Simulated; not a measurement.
A first try at energies of removing a hydrogen of C2H6SSi, SMILES C=C([SiH3])S, using the Python package of the program (0.2.0).

Script `bde_c2h6ssi.py`:
```python
# -*- coding: utf-8 -*-
import dft as az


def energy(molecule, charge=0, unpaired=0):
    calc = molecule.calculation().basis(gaussian="aug-cc-pVDZ").functional("R2SCAN0")
    if charge:
        calc = calc.charge(charge)
    if unpaired:
        calc = calc.spin("collinear", total=unpaired)
    return calc.report["free_energy_ev"]

def without(molecule, index):
    rest = az.Crystal.molecule()
    for i, site in enumerate(molecule.cartesian_sites):
        if i != index:
            rest = rest.atom(site.symbol, site.position_ang)
    return rest


def main():
    system = (
        az.Crystal.molecule()
        .atom("C", [-0.6045, 1.2376, 0.0831])
        .atom("C", [0.1038, 0.2252, -0.2651])
        .atom("Si", [0.0431, -1.3949, 0.6249])
        .atom("S", [1.2842, 0.3245, -1.6146])
        .atom("H", [-1.3441, 1.2394, 0.8908])
        .atom("H", [-0.617, 2.2381, -0.4734])
        .atom("H", [1.4368, -1.705, 1.2194])
        .atom("H", [-0.302, -2.4807, -0.2748])
        .atom("H", [-0.899, -1.31, 1.7989])
        .atom("H", [0.9815, 1.5748, -1.9862])
    )

    whole = energy(system, 0)
    hydrogen = energy(az.Crystal.molecule().atom("H", (0, 0, 0)), 0, 1)
    print(f"E(molecule) = {whole:.5f} eV, E(H) = {hydrogen:.5f} eV")
    for index in [5, 8, 9]:
        radical = energy(without(system, index), 0, 1)
        print(f"H{index}: homolysis {96.485332 * (radical + hydrogen - whole):.1f} kJ/mol")


if __name__ == "__main__":
    main()
```

```console
$ python bde_c2h6ssi.py
Traceback (most recent call last):
  File "bde_c2h6ssi.py", line 45, in <module>
    main()
    ~~~~^^
  File "bde_c2h6ssi.py", line 36, in main
    whole = energy(system, 0)
  File "bde_c2h6ssi.py", line 11, in energy
    return calc.report["free_energy_ev"]
           ^^^^^^^^^^^
AttributeError: 'Calculation' object has no attribute 'report'
```

Find the fault and give the corrected script.

The fault: the calculation is never run. The change:

```diff
--- before
+++ after
@@ -10,3 +10,3 @@
         calc = calc.spin("collinear", total=unpaired)
-    return calc.report["free_energy_ev"]
+    return calc.run(threads=1, pin="off").report["free_energy_ev"]
```

After the fix:

```console
$ python bde_c2h6ssi.py
E(molecule) = -20880.66880 eV, E(H) = -13.58985 eV
H5: homolysis 455.2 kJ/mol
H8: homolysis 381.8 kJ/mol
H9: homolysis 350.2 kJ/mol
```

Caveats:
- Total energies depend on the basis set; only differences at equal settings carry meaning.
- The geometry is a force-field or estimated start, not a minimum of this method, and the basis set is short of its limit. All parts are taken at fixed geometry, without zero-point energy.
- Timing: 2.5 min on 1 thread of Arm Neoverse V2, with other jobs on the host, peak memory 0.76 GiB.

(A comment or docstring line of the script was reworded after the run, the code is as it ran; lines on the test bed's own set-up are left out of the output.)
